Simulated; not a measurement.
# PBE/def2-TZVPP run of SiH3F (SMILES F[SiH3])

What is the electronic atomisation energy of SiH3F at PBE/def2-TZVPP? 

The results are computed with an electronic-structure code.

52 further runs of the same task are left out: 1 that didn't finish, 51 set aside as unsound or not needed.

## 1. Starting point

The species is SiH3F (5 atoms), meant as a singlet with charge 0. SMILES: `F[SiH3]`. The shape is that of a PBE0-D4/def2-TZVP optimisation.

Bond lengths: F1–Si2 1.600 Å, Si2–H3 1.482 Å, Si2–H4 1.482 Å, Si2–H5 1.482 Å. Angles: F1–Si2–H3 108.3°, F1–Si2–H4 108.3°, F1–Si2–H5 108.3°, H3–Si2–H4 110.6°, H3–Si2–H5 110.6°, H4–Si2–H5 110.6°.

## 2. The energy at PBE/def2-TZVPP

Input file run.yaml:

```yaml
crystal:
  periodic: [false, false, false]
  atoms:
    - {symbol: F, position_ang: [-1.274600, 0.162800, 0.858000]}
    - {symbol: Si, position_ang: [0.043300, -0.019300, -0.030700]}
    - {symbol: H, position_ang: [-0.367800, -0.192600, -1.443700]}
    - {symbol: H, position_ang: [0.768600, -1.217900, 0.451600]}
    - {symbol: H, position_ang: [0.880500, 1.193400, 0.123400]}
basis:
  gaussian: {orbitals: def2-TZVPP}
hamiltonian: {xc: pbe}
accuracy: high
output: {orbitals: {seedname: orbitals}}
```

On the command line:

```console
dft run run.yaml --threads 1 --pin off --max-ram 3480MiB --events-out events.jsonl --progress --plain --runs-dir runs
```

Output:

```text
Warning: RAYON_NUM_THREADS=1 ignored (pool sized by the plan → 1); use --threads N
Functional definition: PBE
  name "PBE"
  parameter kappa = 0.804
  parameter beta = 0.06672455060314922
  exchange = pbe_x(kappa = kappa, mu = beta*pi^2/3)
  correlation = pbe_c(beta = beta)
1908 factors; integrals over basis functions are off by at most 3.3e-9 eV
mean field evaluation 1: about -10637.4495 eV, gradient 3.4e1 eV
mean field evaluation 2: about -10633.0505 eV, gradient 6.7e1 eV
mean field evaluation 4: about -10639.2698 eV, gradient 1.1e0 eV
mean field evaluation 8: about -10639.2672 eV, gradient 1.3e-2 eV
mean field evaluation 16: about -10639.2672 eV, gradient 2.9e-7 eV
mean field -10639.26722383 eV, -390.9858589212 hartree, gradient 6.5e-8 eV, S^2 0.000000; 0 other end points of the search recorded, 0 dependent functions left out
reference -10639.26722715 eV, -390.9858590435 hartree; 13, 13 occupied and 102, 102 virtual orbitals, 1908 factors
Total energy: -10639.26722715 eV, -390.9858590435 hartree
```

It took 3.6 s on 1 thread of Intel Xeon 6975P-C (Granite Rapids), shared host; peak memory 0.27 GiB.

## 3. The F atom at the same level

Input file run.yaml:

```yaml
crystal:
  periodic: [false, false, false]
  atoms:
    - {symbol: F, position_ang: [0.000000, 0.000000, 0.000000]}
basis:
  gaussian: {orbitals: def2-TZVPP}
magnetization: {spin_polarized: true, initial_magnetization: 1}
hamiltonian: {xc: pbe}
accuracy: high
```

Run the same way, it converges to -99.66912 Eh (log not shown).

## 4. The H atom

Input file run.yaml:

```yaml
crystal:
  periodic: [false, false, false]
  atoms:
    - {symbol: H, position_ang: [0.000000, 0.000000, 0.000000]}
basis:
  gaussian:
    orbitals: def2-TZVPP
magnetization:
  spin_polarized: true
  initial_magnetization: 1
hamiltonian:
  xc: pbe
accuracy: high
```

On the command line:

```console
dft run run.yaml --threads 1 --pin off --max-ram 3480MiB --events-out events.jsonl --progress --plain --runs-dir runs
```

Output:

```text
Warning: RAYON_NUM_THREADS=1 ignored (pool sized by the plan → 1); use --threads N
[... 6 set-up lines as earlier in the session ...]
92 factors; integrals over basis functions are off by at most 8.4e-10 eV
mean field evaluation 1: about -13.5919 eV, gradient 5.5e-1 eV
mean field evaluation 2: about -13.5961 eV, gradient 8.5e-2 eV
mean field evaluation 4: about -13.5952 eV, gradient 3.3e-3 eV
mean field evaluation 8: about -13.5952 eV, gradient 2.2e-9 eV
mean field -13.59523232 eV, -0.4996155727 hartree, gradient 2.2e-8 eV, S^2 0.750000; 0 other end points of the search recorded, 0 dependent functions left out
reference -13.59523475 eV, -0.4996156620 hartree; 1, 0 occupied and 13, 14 virtual orbitals, 92 factors
Total energy: -13.59523475 eV, -0.4996156620 hartree
```

Wall time 0.1 s (1 thread of Intel Xeon 6975P-C (Granite Rapids), shared host).

## 5. The Si atom at the same level

Input file run.yaml:

```yaml
basis:
  gaussian: {orbitals: def2-TZVPP}
crystal:
  periodic: [false, false, false]
  atoms:
    - {symbol: Si, position_ang: [0.000000, 0.000000, 0.000000]}
magnetization: {spin_polarized: true, initial_magnetization: 2}
hamiltonian: {xc: {name: PBE}}
accuracy: high
```

Run the same way, it converges to -289.22289 Eh (log not shown).

## 6. Summary of results

Level: PBE/def2-TZVPP.

```
                     quantity          value
       molecule: total energy  -390.98586 Eh
        molecule: HOMO energy       -8.30 eV
        molecule: LUMO energy       -1.02 eV
      molecule: HOMO–LUMO gap        7.28 eV
         F atom: total energy   -99.66912 Eh
                 F atom: ⟨S²⟩          0.751
         H atom: total energy    -0.49962 Eh
                 H atom: ⟨S²⟩          0.750
        Si atom: total energy  -289.22289 Eh
                Si atom: ⟨S²⟩          2.004
electronic atomisation energy      16.191 eV
```

Taking the molecule apart into free atoms costs 16.19 eV (373 kcal/mol), before zero-point energy and without spin-orbit coupling.
